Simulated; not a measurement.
# RbAl3As: a trial structure relaxed, part 3 of 3

Aim: relax a trial structure of RbAl3As and see where it ends.

DFT PBE, scalar-relativistic, plane waves, PAW.

### 4 Final relaxation

The end of the coarse run is made exact in the group found at a tolerance of 0.06 Å and reduced to its primitive cell.

File input.yaml:

```yaml
crystal:
  lattice:
    - [5.7655718039, 0.0, 0.0]
    - [0.0, 5.7655718039, 0.0]
    - [0.0, 0.0, 5.7655718039]
  atoms:
    - { symbol: Rb, position: [0.5, 0.5, 0.5] }
    - { symbol: Al, position: [0.0, 0.5, 0.5] }
    - { symbol: Al, position: [0.5, 0.0, 0.5] }
    - { symbol: Al, position: [0.5, 0.5, 0.0] }
    - { symbol: As, position: [0.0, 0.0, 0.0] }
basis:
  ecutwfc: 420
kpoints:
  mp_grid: { grid: [8, 8, 8] }
hamiltonian:
  xc: pbe
scf:
  occupations: { method: gaussian, width: 0.1 }
output:
  forces: true
  stress: true
  eigenvalues: true
relax:
  adjacent_minimum: "off"
  f_tol: 0.01
  max_steps: 80
  cell: { stress_tol: 0.05 }
```

The run is started by

```console
> dft run input.yaml --threads 1 --pin off --max-ram 2048MiB --backend cpu --events-out ev --progress --plain --runs-dir out
```

Log, shortened:

```text
Warning: RAYON_NUM_THREADS=1 ignored (pool sized by the plan → 1); use --threads N
[...]
Pseudopotentials: kind: paw
Pseudopotential: Rb, paw, valence charge 9, recommended cutoff 420 eV (normal), Rb.paw
Pseudopotential: Al, paw, valence charge 3, recommended cutoff 420 eV (normal), Al.paw
Pseudopotential: As, paw, valence charge 15, recommended cutoff 420 eV (normal), As.paw
Functional definition: PBE
[...]
Crystal: 5 atoms, lattice volume = 191.658 Å³
[...]
  cell:  # Å, volume = 193.9023 Å³
    - [5.78798882353896, -1.6049416203226965e-35, -5.938283995193977e-34]
    - [-1.6049416203226965e-35, 5.78798882353896, 0.0]
    - [-5.938283995193977e-34, 0.0, 5.78798882353896]
  atoms:
    - { symbol: Rb, position: [0.5, 0.5, 0.5] }
    - { symbol: Al, position: [-8.35099279867528e-37, 0.5, 0.5] }
    - { symbol: Al, position: [0.5, 1.7397901632566494e-38, 0.5] }
    - { symbol: Al, position: [0.5, 0.5, -3.9145278729648774e-38] }
    - { symbol: As, position: [2.0877481985991856e-37, -4.784422959786789e-38, -3.91452787347161e-38] }
```

Run time: 77 s. Hardware: 1 thread of Arm Neoverse N1, shared host; peak memory 0.54 GiB.

Relaxation path:

```
step  energy from step 1 (eV/cell)  largest force component (eV/Å)  pressure (GPa)  volume (Å³)
   1                        0.0000                          0.0000            0.11       191.66
   2                       -0.0003                          0.0000            0.08       192.19
   3                       -0.0006                          0.0000            0.00       193.90
   4                       -0.0008                          0.0000            0.00       193.90
```

Step 1 is the start. Step 4 repeats the geometry before it on a plane-wave basis chosen anew for that cell, so its energy need not be comparable with the rows above.

|  | before | after | change |
| --- | --- | --- | --- |
| a (Å) | 5.766 | 5.788 | +0.4 % |
| b (Å) | 5.766 | 5.788 | +0.4 % |
| c (Å) | 5.766 | 5.788 | +0.4 % |
| volume (Å³/atom) | 38.33 | 38.78 | +1.2 % |
| shortest distance (Å) | 2.883 | 2.894 | +0.4 % |
| space group (0.01 Å) | Pm-3m | Pm-3m | same |

The run keeps the 48 symmetry operations of the start, so it could not have lowered the symmetry.

### 5 Variant: mp_grid.grid [4, 4, 4], occupations.method tetrahedron, accuracy low, width left out

File input.yaml:

```yaml
crystal:
  lattice:
    - [5.7879888235, 0.0, 0.0]
    - [0.0, 5.7879888235, 0.0]
    - [0.0, 0.0, 5.7879888235]
  atoms:
    - { symbol: Rb, position: [0.5, 0.5, 0.5] }
    - { symbol: Al, position: [0.0, 0.5, 0.5] }
    - { symbol: Al, position: [0.5, 0.0, 0.5] }
    - { symbol: Al, position: [0.5, 0.5, 0.0] }
    - { symbol: As, position: [0.0, 0.0, 0.0] }
basis:
  ecutwfc: 420
kpoints:
  mp_grid: { grid: [4, 4, 4] }
hamiltonian:
  xc: pbe
scf:
  occupations: { method: tetrahedron }
output:
  forces: true
  eigenvalues: true
  stress: true
accuracy: low
```

The run is started by

```console
> dft run input.yaml --threads 1 --pin off --max-ram 2048MiB --backend cpu --events-out ev --progress --plain --runs-dir out
```

Log, shortened:

```text
Warning: output.forces, output.stress, relax.cell or npt_langevin: where a Kohn–Sham band that disperses or a degenerate level is filled in part under the method tetrahedron, the forces or the stress that this run publishes need not agree with its energy (scf.occupations.method in the [...]
Warning: RAYON_NUM_THREADS=1 ignored (pool sized by the plan → 1); use --threads N
band count auto-derived: 23 (N_el = 33.0; filled up to band 17; 22 by the electrons, moments and atoms)
[...]
[... 2 set-up lines as earlier in the session ...]
[...]
Fermi energy:    2.823949 eV
[...]
--- Forces (eV/Å), atoms counted from 1 ---
  atom   1  Rb     0.00000000    -0.00000000    -0.00000000
  atom   2  Al     0.00000000     0.00000000    -0.00000000
  atom   3  Al    -0.00000000    -0.00000000     0.00000000
  atom   4  Al    -0.00000000    -0.00000000     0.00000000
  atom   5  As    -0.00000000     0.00000000    -0.00000000
[...]
--- Stress (GPa, compression-positive) ---
        0.220920       0.000000       0.000000
        0.000000       0.220920       0.000000
       -0.000000       0.000000       0.220920
  P = ⅓ Tr σ = 0.2209 GPa (2.209 kbar)
--- Band table (eV; the first three rows and the last of 10) ---
[... band rows left out ...]
[...]
```

It took 6.5 s on 1 thread of Arm Neoverse N1, shared host; peak memory 0.44 GiB.

| run | ending | energy change | pressure (GPa) | gap (eV) | force (eV/Å) | cycles | time |
| --- | --- | --- | --- | --- | --- | --- | --- |
| step 4 | converged | 0 | 0.0 | 0.00 | 0.00 | - | 77 s |
| variant | converged | -1.2 meV/atom (σ→0) | 0.2 | 0.00 | 0.00 | 8 | 6.5 s |

Changing the k-point mesh, smearing and accuracy level moves the energy by -1.2 meV/atom (σ→0 values). More than one kind of setting changed, and this run alone doesn't tell their shares apart.

### 6 Summary of results

The summary covers parts 1 to 3. Changes of volume or cell count from the first structure of part 1.

```
                              quantity                                                                      value
symmetry at the end (tolerance 0.05 Å)                                                space group Pm-3m (No. 221)
                     conventional cell  a = 5.788 Å, b = 5.788 Å, c = 5.788 Å, α = 90.00°, β = 90.00°, γ = 90.00°
                                volume                                                              38.78 Å³/atom
              energy over the elements                                                              +1.79 eV/atom
                       gap on the mesh                                                               none (metal)
```

In words: The space group Pm-3m (No. 221) is kept, and the volume per atom grows by 60.2 % from the first guess. The formation energy is positive, so the separate elements lie lower. No finished test with a distortion of lower symmetry is shown, so the end may be a saddle point.
